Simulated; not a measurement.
# HgSb2: candidate structures, part 2 of 4

Which of 2 starting structures gives the lowest energy for HgSb2? Each is relaxed alike.

DFT r2SCAN, scalar-relativistic, plane waves, PAW. The steps go on from the part before.

## 4. Full relaxation (candidate A)

input.yaml

```yaml
crystal:
  lattice:
    - [4.1239451401, 0.0, 0.0]
    - [-2.06197257, 3.5714412551, 0.0]
    - [0.0, 0.0, 14.1425138468]
  atoms:
    - { symbol: Hg, position: [0.3333333333, 0.6666666667, 0.25] }
    - { symbol: Hg, position: [0.6666666667, 0.3333333333, 0.75] }
    - { symbol: Sb, position: [0.3333333333, 0.6666666667, 0.5574009491] }
    - { symbol: Sb, position: [0.6666666667, 0.3333333333, 0.0574009491] }
    - { symbol: Sb, position: [0.3333333333, 0.6666666667, 0.9425990509] }
    - { symbol: Sb, position: [0.6666666667, 0.3333333333, 0.4425990509] }
basis:
  ecutwfc: 500
kpoints:
  mp_grid: { grid: [12, 12, 4] }
hamiltonian:
  xc: r2scan
scf:
  occupations: { method: gaussian, width: 0.1 }
output:
  forces: true
  stress: true
  eigenvalues: true
relax:
  adjacent_minimum: "off"
  f_tol: 0.01
  max_steps: 80
  cell: { stress_tol: 0.05 }
```

Started as:

```console
> dft run input.yaml --threads 1 --pin off --max-ram 2560MiB --backend cpu --events-out ev --progress --plain --runs-dir out
```

What it wrote:

```text
Warning: RAYON_NUM_THREADS=1 ignored (pool sized by the plan → 1); use --threads N
Engine: dft, aarch64-unknown-linux-gnu
Pseudopotentials: kind: paw
Pseudopotential: Hg, paw, valence charge 20, recommended cutoff 500 eV (meta_gga), Hg.paw
Pseudopotential: Sb, paw, valence charge 15, recommended cutoff 500 eV (meta_gga), Sb.paw
Functional definition: r2SCAN
  parameter k0 = 0.174
  parameter k1 = 0.065
  parameter a1 = 4.9479
  exchange = r2scan_x(k0 = k0, k1 = k1, a1 = a1)
  correlation = r2scan_c
Crystal: 6 atoms, lattice volume = 208.297 Å³
Basis set: ecut = 500 eV, 5325 PW (Γ), exchange–correlation on 128×128×432 points (64 copies of the dense FFT grid, shifted against one another)
Bands: 60, of which v1, the nominal top of the filled ones, is band 50 counted from 1 (49 counted from 0)
Symmetry: 24 space group operations
Space group: P63/mmc (ITA 194), of the structure as read, at distance tolerance 5.9e-5 Å
k-points: 57 of 576
Non-local potential: Hg, projectors of the file, l = 0: 3, l = 1: 2, l = 2: 2, l = 3: 1
Non-local potential: Sb, projectors of the file, l = 0: 2, l = 1: 2, l = 2: 2, l = 3: 2
PAW form: soft (Blöchl's): semilocal exchange-correlation on the pseudo side does not see the compensation charge
PAW frozen core: Hg, regenerated for the run's functional (the file was generated under x = pbe(κ = 0.804, μ = 0.2195149727645171), c = pbe(β = 0.06672455060314922))
PAW frozen core: Sb, regenerated for the run's functional (the file was generated under x = pbe(κ = 0.804, μ = 0.2195149727645171), c = pbe(β = 0.06672455060314922))
PAW one-centre angular grid: Hg, 590 points (default); XC on 160 Gauss nodes
PAW one-centre angular grid: Sb, 590 points (default); XC on 160 Gauss nodes
Initial density: superposition of atomic densities (neutral atoms: chi_scale 0, normalization atom), corrected by the library's trained network
Initial wavefunctions: pseudopotential atomic-orbital guess
Functional: x = r2scan, c = r2scan; τ floored in thin density (d = 2e-4 eV/Å³)
SCF iter   1: F=—  HF=-53651.749189 eV  |F-HF|=—  |Δ(HF+E_count)|=         —  Δρ=5.79e-3  dr2=6.92e-2  dr2_τ=7.38e-3  ethr=1.77e-3  ⟨swp⟩=9.0  Hψ=14258  notcnv=0  defer=1
preconditioner: auto → LDOS  [metal: Δε(μ)=0.079 eV  Ē_g=8.843 eV  σ=0.100 eV  W_gap=0.41  n_scr=52 (ndim 8)  ℏωp=17.1 eV  f_vac=0.050  D(μ)=0.98/eV (n_scr^D=4)  β→1.0]
SCF iter   2: F=—  HF=-53651.783434 eV  |F-HF|=—  |Δ(HF+E_count)|=   3.42e-2  Δρ=5.48e-3  dr2=7.67e-2  dr2_τ=8.84e-3  ethr=6.92e-5  ⟨swp⟩=2.3  Hψ=7152  notcnv=0  defer=184
SCF iter   3: F=—  HF=-53651.759267 eV  |F-HF|=—  |Δ(HF+E_count)|=   2.42e-2  Δρ=1.05e-3  dr2=1.97e-3  dr2_τ=2.72e-4  ethr=6.92e-5  ⟨swp⟩=2.0  Hψ=6062  notcnv=0  defer=184
SCF iter   4: F=—  HF=-53651.758641 eV  |F-HF|=—  |Δ(HF+E_count)|=   6.27e-4  Δρ=8.89e-5  dr2=1.97e-5  dr2_τ=2.29e-6  ethr=1.97e-6  ⟨swp⟩=2.0  Hψ=6551  notcnv=0  defer=184
SCF iter   5: F=—  HF=-53651.758827 eV  |F-HF|=—  |Δ(HF+E_count)|=   1.86e-4  Δρ=3.63e-5  dr2=3.44e-6  dr2_τ=1.87e-7  ethr=1.97e-8  ⟨swp⟩=2.0  Hψ=5640  notcnv=0  defer=184
SCF iter   6: F=—  HF=-53651.758826 eV  |F-HF|=—  |Δ(HF+E_count)|=   1.05e-6  Δρ=8.01e-6  dr2=1.38e-7  dr2_τ=1.45e-8  ethr=3.44e-9  ⟨swp⟩=2.0  Hψ=5631  notcnv=0  defer=184
SCF iter   7: F=-53651.758826 eV  HF=-53651.758826 eV  |F-HF|=3.93e-10  |Δ(HF+E_count)|=   2.46e-8  Δρ=1.72e-6  dr2=9.53e-9  dr2_τ=5.27e-10  ethr=1.00e-10  ⟨swp⟩=11.6  Hψ=15218  notcnv=0
SCF 1 converged in 7 iterations: F = -53651.758826 eV  dr2 = 9.53e-9
relax step   1: F+E_penalty+E_count = -53651.75882560 eV  Δ(F+E_penalty+E_count) = +0.000e0 eV  max|allowed force component| = 1.856e-2 eV/Å  Δτ_max = 0.0000 Å  P = +0.045 GPa  Ω = 208.297 Å³  (7 SCF iters, dr2 threshold 1.00e-7 eV, accepted)
Crystal: 6 atoms, lattice volume = 208.268 Å³
Basis set: ecut = 500 eV, 5313 PW (Γ), exchange–correlation on 128×128×432 points (64 copies of the dense FFT grid, shifted against one another)
Initial density: handed on by an earlier stage of this run
Initial wavefunctions: those handed on with the density
iter 1 solved again at ethr=2.34e-7 eV; its pass at ethr=3.10e-3 eV (dr2=2.34e-4 eV) is discarded
SCF iter   1: F=—  HF=-53651.756737 eV  |F-HF|=—  |Δ(HF+E_count)|=         —  Δρ=2.08e-4  dr2=2.48e-4  dr2_τ=2.00e-3  ethr=2.34e-7  ⟨swp⟩=3.0  Hψ=16361  notcnv=0
preconditioner: auto → LDOS  [metal: Δε(μ)=0.066 eV  Ē_g=8.728 eV  σ=0.100 eV  W_gap=0.35  n_scr=52 (ndim 8)  ℏωp=17.1 eV  f_vac=0.051  D(μ)=0.99/eV (n_scr^D=4)  β→1.0]
SCF iter   2: F=—  HF=-53651.759140 eV  |F-HF|=—  |Δ(HF+E_count)|=   2.40e-3  Δρ=1.48e-4  dr2=9.72e-5  dr2_τ=1.59e-6  ethr=2.34e-7  ⟨swp⟩=2.9  Hψ=6738  notcnv=0
SCF iter   3: F=—  HF=-53651.759288 eV  |F-HF|=—  |Δ(HF+E_count)|=   1.48e-4  Δρ=5.39e-5  dr2=6.93e-6  dr2_τ=2.64e-7  ethr=9.72e-8  ⟨swp⟩=2.0  Hψ=5819  notcnv=0
SCF iter   4: F=—  HF=-53651.759288 eV  |F-HF|=—  |Δ(HF+E_count)|=   4.74e-7  Δρ=2.50e-5  dr2=1.56e-6  dr2_τ=1.02e-7  ethr=6.93e-9  ⟨swp⟩=2.0  Hψ=5816  notcnv=0
SCF iter   5: F=—  HF=-53651.759288 eV  |F-HF|=—  |Δ(HF+E_count)|=   4.08e-7  Δρ=9.66e-6  dr2=2.87e-7  dr2_τ=9.03e-10  ethr=1.56e-9  ⟨swp⟩=2.6  Hψ=5988  notcnv=0
SCF iter   6: F=-53651.759288 eV  HF=-53651.759288 eV  |F-HF|=1.70e-8  |Δ(HF+E_count)|=   8.59e-8  Δρ=3.04e-6  dr2=2.41e-8  dr2_τ=6.35e-10  ethr=1.28e-10  ⟨swp⟩=7.0  Hψ=12989  notcnv=0
SCF 2 converged in 6 iterations: F = -53651.759288 eV  dr2 = 2.41e-8
relax step   2: F+E_penalty+E_count = -53651.75928760 eV  Δ(F+E_penalty+E_count) = -4.620e-4 eV  max|allowed force component| = 5.784e-2 eV/Å  Δτ_max = 0.0031 Å  P = -0.031 GPa  Ω = 208.268 Å³  energy of the carried Pulay correction = +3.778e-6 eV  (6 SCF iters, dr2 threshold 1.28e-7 eV, accepted)
Crystal: 6 atoms, lattice volume = 208.722 Å³
iter 1 solved again at ethr=6.47e-8 eV; its pass at ethr=3.10e-3 eV (dr2=6.47e-5 eV) is discarded
SCF iter   1: F=—  HF=-53651.758572 eV  |F-HF|=—  |Δ(HF+E_count)|=         —  Δρ=1.46e-4  dr2=6.52e-5  dr2_τ=1.24e-3  ethr=6.47e-8  ⟨swp⟩=3.6  Hψ=16418  notcnv=0
preconditioner: auto → LDOS  [metal: Δε(μ)=0.051 eV  Ē_g=8.726 eV  σ=0.100 eV  W_gap=0.28  n_scr=52 (ndim 8)  ℏωp=17.0 eV  f_vac=0.052  D(μ)=0.96/eV (n_scr^D=4)  β→1.0]
SCF iter   2: F=—  HF=-53651.759931 eV  |F-HF|=—  |Δ(HF+E_count)|=   1.36e-3  Δρ=1.45e-4  dr2=4.80e-5  dr2_τ=3.67e-6  ethr=6.47e-8  ⟨swp⟩=3.0  Hψ=6558  notcnv=0
SCF iter   3: F=—  HF=-53651.759919 eV  |F-HF|=—  |Δ(HF+E_count)|=   1.24e-5  Δρ=3.93e-5  dr2=2.85e-6  dr2_τ=4.49e-7  ethr=4.80e-8  ⟨swp⟩=2.0  Hψ=6157  notcnv=0
SCF iter   4: F=-53651.759919 eV  HF=-53651.759919 eV  |F-HF|=1.73e-8  |Δ(HF+E_count)|=   1.78e-7  Δρ=6.86e-6  dr2=7.41e-8  dr2_τ=1.38e-8  ethr=2.09e-10  ⟨swp⟩=5.9  Hψ=17047  notcnv=0
SCF 3 converged in 4 iterations: F = -53651.759919 eV  dr2 = 7.41e-8
relax step   3: F+E_penalty+E_count = -53651.75991893 eV  Δ(F+E_penalty+E_count) = -6.313e-4 eV  max|allowed force component| = 3.121e-2 eV/Å  Δτ_max = 0.0035 Å  P = -0.000 GPa  Ω = 208.722 Å³  energy of the carried Pulay correction = -5.524e-5 eV  (4 SCF iters, dr2 threshold 2.09e-7 eV, accepted)
[... 11 lines left out ...]
relax step   4: F+E_penalty+E_count = -53651.76157520 eV  Δ(F+E_penalty+E_count) = -1.656e-3 eV  max|allowed force component| = 2.987e-2 eV/Å  Δτ_max = 0.0149 Å  P = +0.069 GPa  Ω = 211.243 Å³  energy of the carried Pulay correction = -3.807e-4 eV  (6 SCF iters, dr2 threshold 6.09e-8 eV, accepted)
[... 11 lines left out ...]
relax step   5: F+E_penalty+E_count = -53651.76236692 eV  Δ(F+E_penalty+E_count) = -7.917e-4 eV  max|allowed force component| = 4.372e-2 eV/Å  Δτ_max = 0.0111 Å  P = +0.069 GPa  Ω = 213.562 Å³  energy of the carried Pulay correction = -6.765e-4 eV  (6 SCF iters, dr2 threshold 7.00e-8 eV, accepted)
[... 11 lines left out ...]
relax step   6: F+E_penalty+E_count = -53651.76278189 eV  Δ(F+E_penalty+E_count) = -4.150e-4 eV  max|allowed force component| = 3.902e-3 eV/Å  Δτ_max = 0.0022 Å  P = +0.006 GPa  Ω = 214.516 Å³  energy of the carried Pulay correction = -7.973e-4 eV  (6 SCF iters, dr2 threshold 1.19e-7 eV, accepted)
[... 13 lines left out ...]
relax step   7: F+E_penalty+E_count = -53651.76271100 eV  Δ(F+E_penalty+E_count) = +7.089e-5 eV  max|allowed force component| = 4.116e-3 eV/Å  Δτ_max = 0.0035 Å  P = +0.001 GPa  Ω = 215.255 Å³  energy of the carried Pulay correction = -8.904e-4 eV  (8 SCF iters, accepted)
Basis set: ecut = 500 eV, 5495 PW (Γ), exchange–correlation on 120×120×432 points (64 copies of the dense FFT grid, shifted against one another)
Initial wavefunctions: pseudopotential atomic-orbital guess (no wavefunctions were taken with the density)
iter 1 solved again at ethr=1.30e-7 eV; its pass at ethr=3.10e-3 eV (dr2=1.30e-4 eV) is discarded
SCF iter   1: F=—  HF=-53651.761687 eV  |F-HF|=—  |Δ(HF+E_count)|=         —  Δρ=2.67e-4  dr2=4.03e-6  dr2_τ=1.56e-5  ethr=1.30e-7  ⟨swp⟩=3.9  Hψ=23038  notcnv=0
preconditioner: auto → LDOS  [metal: Δε(μ)=0.064 eV  Ē_g=8.653 eV  σ=0.100 eV  W_gap=0.35  n_scr=52 (ndim 8)  ℏωp=16.8 eV  f_vac=0.059  D(μ)=0.44/eV (n_scr^D=2)  β→1.0]
SCF iter   2: F=—  HF=-53651.763971 eV  |F-HF|=—  |Δ(HF+E_count)|=   2.28e-3  Δρ=8.84e-6  dr2=1.40e-7  dr2_τ=1.65e-8  ethr=4.03e-9  ⟨swp⟩=2.0  Hψ=6165  notcnv=0
SCF iter   3: F=—  HF=-53651.763971 eV  |F-HF|=—  |Δ(HF+E_count)|=   3.18e-8  Δρ=2.69e-6  dr2=2.52e-8  dr2_τ=9.81e-10  ethr=1.40e-10  ⟨swp⟩=2.1  Hψ=5462  notcnv=0
SCF iter   4: F=—  HF=-53651.763971 eV  |F-HF|=—  |Δ(HF+E_count)|=  2.69e-10  Δρ=1.70e-6  dr2=9.81e-9  dr2_τ=5.00e-10  ethr=2.52e-11  ⟨swp⟩=2.2  Hψ=5839  notcnv=0
SCF iter   5: F=—  HF=-53651.763971 eV  |F-HF|=—  |Δ(HF+E_count)|=   3.00e-9  Δρ=6.84e-7  dr2=1.68e-9  dr2_τ=2.01e-11  ethr=9.81e-12  ⟨swp⟩=2.8  Hψ=5865  notcnv=0
SCF iter   6: F=—  HF=-53651.763971 eV  |F-HF|=—  |Δ(HF+E_count)|=  2.76e-10  Δρ=1.73e-7  dr2=1.11e-10  dr2_τ=1.36e-12  ethr=1.68e-12  ⟨swp⟩=2.0  Hψ=5750  notcnv=0
SCF iter   7: F=-53651.763971 eV  HF=-53651.763971 eV  |F-HF|=1.46e-11  |Δ(HF+E_count)|=  2.18e-11  Δρ=2.42e-8  dr2=2.26e-12  dr2_τ=2.55e-14  ethr=1.00e-12  ⟨swp⟩=7.6  Hψ=13779  notcnv=0
SCF 8 converged in 7 iterations: F = -53651.763971 eV  dr2 = 2.26e-12
relax step   8: F+E_penalty+E_count = -53651.76397146 eV  Δ(F+E_penalty+E_count) = -1.260e-3 eV  max|allowed force component| = 4.031e-3 eV/Å  Δτ_max = 0.0000 Å  P = +0.006 GPa  Ω = 215.255 Å³  stress off target by 1.46e-2 GPa  SCF on the basis re-selected at this cell (its energy is not comparable with the rows above)  (7 SCF iters)
basis re-selected at this cell: Δ(F+E_penalty+E_count) = -1.260e-3 eV, ΔP = +0.005 GPa vs the last step (what re-selecting the basis moved, of the pressure what is left beyond the Pulay correction that the steps carried, after the strain that the cell walked since its last selection, with what the two solves' SCF thresholds leave and, on support functions, any second-order correction that the steps lacked; it is no measure of the basis error at this ecutwfc). The dense FFT grid was sized anew with the basis: this SCF ran on 30×30×108 points, the steps before it on 32×32×108, so part of this shift can come from that change (see relax.cell in the input reference). This SCF's stress stands 1.46e-2 GPa from its target on what of the cell is left free (relax.cell.stress_tol is 5.00e-2 GPa) and its largest allowed force component is 4.03e-3 eV/Å (relax.f_tol is 1.00e-2 eV/Å): within both
SCF converged after 7 iterations
Free energy (F): -53651.763971 eV
Harris-Foulkes:  -53651.763971 eV  (|F-HF|=1.46e-11)
Internal energy: -53651.761778 eV  (E = F + TS)
E sigma→0 (E₀):  -53651.762875 eV
Entropy (-TS):   -0.002193 eV (-0.366 meV/atom)
Fermi energy:    8.014192 eV
--- Per-component energies (eV) ---
  E_band       = -1905.176177
  E_kinetic    = 2034.206747
  E_local      = -13549.558800  (includes V_loc(G=0)·N_el)
  E_nonlocal   = 1600.491646
  E_hartree    = 5942.368632
  E_xc         = -923.208009
  E_vxc        = -988.693501  (∫ρ·V_xc dr)
  E_paw        = -38353.645468  (= ΣΔE_a)
  E_vpaw       = -2955.693543  (= ΣTr[D̂ρ^β])
  E_aug_tail   = 0.000771  (compensation charges beyond the density's cutoff)
  E_vtau       = 69.333163  (kinetic-family band-sum trace: ∫τ·v_τ [+ j·A + Jᵃ·Aᵃ] dr)
  E_ewald      = -10404.143589
  E_core_change = 1.726292  (= ΣΔE_core)
  E_smearing   = -0.002193  (= −TS)
  E_closure    = 0.000000  (closes the sum)
  Σ components = -53651.763971   (vs F -53651.763971, Δ=0.00e0)
--- Forces (eV/Å), atoms counted from 1 ---
  atom   1  Hg     0.00000000     0.00000000     0.00000000
  atom   2  Hg    -0.00000000    -0.00000000    -0.00000000
  atom   3  Sb     0.00000000     0.00000000     0.00403116
  atom   4  Sb    -0.00000000     0.00000000     0.00403116
  atom   5  Sb     0.00000000     0.00000000    -0.00403116
  atom   6  Sb    -0.00000000     0.00000000    -0.00403116
  max |Σ_I F_I| component: 2.78e-17 eV/Å
--- Stress (GPa, compression-positive) ---
        0.002113      -0.000000      -0.000000
       -0.000000       0.002113      -0.000000
       -0.000000      -0.000000       0.014594
  P = ⅓ Tr σ = 0.0063 GPa (0.063 kbar)
--- Band table (eV; the first three rows and the last of 57) ---
  k-point 0: bands = ["-108.6856", "-108.6856", "-56.5256", "-56.5256", "-56.5173", "-56.5173", "-56.5173", "-56.5173", "-22.3302", "-22.3302", "-22.3302", "-22.3302", "-22.2423", "-22.2423", "-22.2423", "-22.2423", "-22.2071", "-22.2070", "-22.1230", "-22.1230", "-22.1230", "-22.1230", "-22.0954", "-22.0953", "-22.0438", "-22.0438", "-22.0438", "-22.0438", "-4.8423", "-4.8203", "-0.0166", "0.3790", "1.3736", "1.3784", "1.4502", "1.4502", "1.4507", "1.4507", "1.5400", "1.5400", "1.5421", "1.5421", "2.8923", "4.3630", "5.9318", "6.9315", "6.9315", "6.9521", "6.9521", "8.4003", "8.6329", "9.6548", "9.9224", "9.9224", "9.9323", "9.9323", "12.9986", "13.3195", "14.4713", "14.4713"]
  k-point 1: bands = ["-108.6856", "-108.6856", "-56.5256", "-56.5256", "-56.5173", "-56.5173", "-56.5173", "-56.5173", "-22.3302", "-22.3302", "-22.3302", "-22.3302", "-22.2423", "-22.2423", "-22.2423", "-22.2423", "-22.2071", "-22.2071", "-22.1230", "-22.1230", "-22.1230", "-22.1230", "-22.0954", "-22.0953", "-22.0438", "-22.0438", "-22.0438", "-22.0438", "-4.8391", "-4.8236", "0.0318", "0.3084", "1.3749", "1.3780", "1.4503", "1.4503", "1.4506", "1.4506", "1.5403", "1.5403", "1.5418", "1.5418", "3.0613", "4.0412", "6.3166", "6.9345", "6.9345", "6.9490", "6.9490", "7.8196", "9.0568", "9.5943", "9.9239", "9.9239", "9.9309", "9.9309", "13.0438", "13.2688", "14.5426", "14.5426"]
  k-point 2: bands = ["-108.6856", "-108.6856", "-56.5256", "-56.5256", "-56.5173", "-56.5173", "-56.5173", "-56.5173", "-22.3302", "-22.3302", "-22.3302", "-22.3302", "-22.2423", "-22.2423", "-22.2423", "-22.2423", "-22.2071", "-22.2071", "-22.1230", "-22.1230", "-22.1230", "-22.1230", "-22.0953", "-22.0953", "-22.0438", "-22.0438", "-22.0438", "-22.0438", "-4.8314", "-4.8314", "0.1595", "0.1595", "1.3769", "1.3769", "1.4505", "1.4505", "1.4505", "1.4505", "1.5411", "1.5411", "1.5411", "1.5411", "3.4965", "3.4965", "6.9417", "6.9417", "6.9417", "6.9417", "7.0525", "7.0525", "9.4028", "9.4028", "9.9274", "9.9274", "9.9274", "9.9274", "13.1536", "13.1536", "14.7527", "14.7527"]
  k-point 56: bands = ["-108.6856", "-108.6856", "-56.5256", "-56.5256", "-56.5178", "-56.5178", "-56.5178", "-56.5178", "-22.3207", "-22.3207", "-22.2108", "-22.2108", "-22.2082", "-22.2082", "-22.2082", "-22.2082", "-22.1855", "-22.1855", "-22.1855", "-22.1855", "-22.1488", "-22.1488", "-22.1230", "-22.1230", "-22.1230", "-22.1230", "-22.0527", "-22.0527", "-1.8273", "-1.8273", "-1.8178", "-1.8178", "1.4099", "1.4099", "1.4117", "1.4117", "1.5197", "1.5197", "1.5220", "1.5220", "1.5335", "1.5335", "3.3009", "3.3009", "4.5805", "4.5805", "4.8134", "4.8134", "6.1372", "6.1372", "8.2183", "8.2183", "9.4660", "9.4660", "10.9536", "10.9536", "11.6942", "11.6942", "12.2753", "12.2753"]
--- Relaxed structure (7 steps of the walk, 7 accepted, 1 SCFs on fresh bases) ---
  F+E_penalty+E_count = -53651.76397146 eV   max|allowed force component| = 4.031e-3 eV/Å   (the final SCF, on the basis selected at the relaxed cell)
  cell:  # Å, volume = 215.2547 Å³
    - [4.104189612617576, -2.872929032800583e-11, 0.0]
    - [-2.052094806283908, 3.5543324664894, 0.0]
    - [0.0, 0.0, 14.75594781275216]
  atoms:
    - { symbol: Hg, position: [0.33333333333333337, 0.6666666666666665, 0.24999999999999997] }
    - { symbol: Hg, position: [0.6666666666666667, 0.3333333333333333, 0.7499999999999999] }
    - { symbol: Sb, position: [0.33333333333333337, 0.6666666666666665, 0.5551342021720032] }
    - { symbol: Sb, position: [0.6666666666666667, 0.3333333333333333, 0.05513420217200312] }
    - { symbol: Sb, position: [0.33333333333333337, 0.6666666666666665, 0.9448657978279967] }
    - { symbol: Sb, position: [0.6666666666666667, 0.3333333333333333, 0.44486579782799685] }
```

Wall time 12 min (1 thread of Arm Neoverse V1, shared host); peak memory 1.2 GiB.

Step by step:

```csv
step,energy from step 1 (eV/cell),largest force component (eV/Å),pressure (GPa),volume (Å³)
1,0.0000,0.0186,0.05,208.30
2,-0.0005,0.0578,-0.03,208.27
3,-0.0011,0.0312,0.00,208.72
4,-0.0027,0.0299,0.07,211.24
5,-0.0035,0.0437,0.07,213.56
6,-0.0040,0.0039,0.01,214.52
7,-0.0039,0.0041,0.00,215.25
8,-0.0051,0.0040,0.01,215.25
```

Step 1 is the start. Step 8 repeats the geometry before it on a plane-wave basis chosen anew for that cell, so its energy need not be comparable with the rows above.

|  | before | after | change |
| --- | --- | --- | --- |
| a (Å) | 4.124 | 4.104 | -0.5 % |
| b (Å) | 4.124 | 4.104 | -0.5 % |
| c (Å) | 14.143 | 14.756 | +4.3 % |
| volume (Å³/atom) | 34.72 | 35.88 | +3.3 % |
| shortest distance (Å) | 2.882 | 2.874 | -0.3 % |
| space group (0.01 Å) | P6_3/mmc | P6_3/mmc | same |

Forces and stress were held to the start's 24 operations: a distortion of lower symmetry was not tested.

## 5. Changing settings: mp_grid.shift [0.5, 0.5, 0.5]

input.yaml

```yaml
crystal:
  lattice:
    - [4.1041896126, 0.0, 0.0]
    - [-2.0520948063, 3.5543324665, 0.0]
    - [0.0, 0.0, 14.7559478128]
  atoms:
    - { symbol: Hg, position: [0.3333333333, 0.6666666667, 0.25] }
    - { symbol: Hg, position: [0.6666666667, 0.3333333333, 0.75] }
    - { symbol: Sb, position: [0.3333333333, 0.6666666667, 0.5551342022] }
    - { symbol: Sb, position: [0.6666666667, 0.3333333333, 0.0551342022] }
    - { symbol: Sb, position: [0.3333333333, 0.6666666667, 0.9448657978] }
    - { symbol: Sb, position: [0.6666666667, 0.3333333333, 0.4448657978] }
basis:
  ecutwfc: 500
kpoints:
  mp_grid: { grid: [12, 12, 4], shift: [0.5, 0.5, 0.5] }
hamiltonian:
  xc: r2scan
scf:
  occupations: { method: gaussian, width: 0.1 }
output:
  forces: true
  eigenvalues: true
  stress: true
```

Started as:

```console
> dft run input.yaml --threads 1 --pin off --max-ram 2560MiB --backend cpu --events-out ev --progress --plain --runs-dir out
```

What it wrote (excerpt; [...] marks lines left out):

```text
Warning: crystal.symmetry: narrowed to the stabiliser of the k-point mesh — unitary ops 24 → 8; excluded 16 operations that carry a point of the 12×12×4 mesh (shift [0.5, 0.5, 0.5]) off the mesh (the run samples exactly the mesh kpoints.mp_grid names, as under crystal.symmetry.detect: [...]
Warning: RAYON_NUM_THREADS=1 ignored (pool sized by the plan → 1); use --threads N
[...]
Pseudopotentials: kind: paw
Pseudopotential: Hg, paw, valence charge 20, recommended cutoff 500 eV (meta_gga), Hg.paw
Pseudopotential: Sb, paw, valence charge 15, recommended cutoff 500 eV (meta_gga), Sb.paw
[...]
Fermi energy:    8.048494 eV
[...]
--- Forces (eV/Å), atoms counted from 1 ---
  atom   1  Hg    -0.00001062     0.00000613    -0.00000000
  atom   2  Hg     0.00001062    -0.00000613     0.00000000
  atom   3  Sb    -0.00024435     0.00014108     0.01185548
  atom   4  Sb     0.00024435    -0.00014108     0.01185548
  atom   5  Sb    -0.00024435     0.00014108    -0.01185548
  atom   6  Sb     0.00024435    -0.00014108    -0.01185548
[...]
--- Stress (GPa, compression-positive) ---
       -0.021835       0.005055      -0.000000
        0.005055      -0.015998       0.000000
       -0.000000       0.000000      -0.060020
  P = ⅓ Tr σ = -0.0326 GPa (-0.326 kbar)
--- Band table (eV; the first three rows and the last of 84) ---
[...]
```

Wall time 2 min (1 thread of Arm Neoverse V1, shared host); peak memory 1.3 GiB.

```tsv
run	ending	energy change	pressure (GPa)	gap (eV)	force (eV/Å)	cycles	time
step 4	converged	0	0.0	0.00	0.00	-	12 min
variant	converged	+0.1 meV/atom	0.0	0.00	0.01	6	2 min
```

Changing the k-point mesh leaves the energy as it was (+0.1 meV/atom).

## 6. Candidate B: fluorite type (Fm-3m, No. 225)

It takes space group Fm-3m (No. 225, cubic). The conventional cell has a = 6.814 Å, b = 6.814 Å, c = 6.814 Å, α = 90.00°, β = 90.00°, γ = 90.00°. Hg (site symmetry m-3m) is surrounded by 8 Sb at 2.95 Å. Sb (site symmetry -43m) has 4 Hg at 2.95 Å as nearest neighbours.

```cif
data_structure
_symmetry_space_group_name_H-M 'P 1'
_symmetry_Int_Tables_number 1
_cell_length_a 4.8184
_cell_length_b 4.8184
_cell_length_c 4.8184
_cell_angle_alpha 60.000
_cell_angle_beta 60.000
_cell_angle_gamma 60.000
_cell_volume 79.10
loop_
_atom_site_label
_atom_site_type_symbol
_atom_site_fract_x
_atom_site_fract_y
_atom_site_fract_z
_atom_site_occupancy
Hg1 Hg 0.00000 0.00000 0.00000 1
Sb1 Sb 0.25000 0.25000 0.25000 1
Sb2 Sb 0.75000 0.75000 0.75000 1
```

(Part 2 of 4 ends here.)
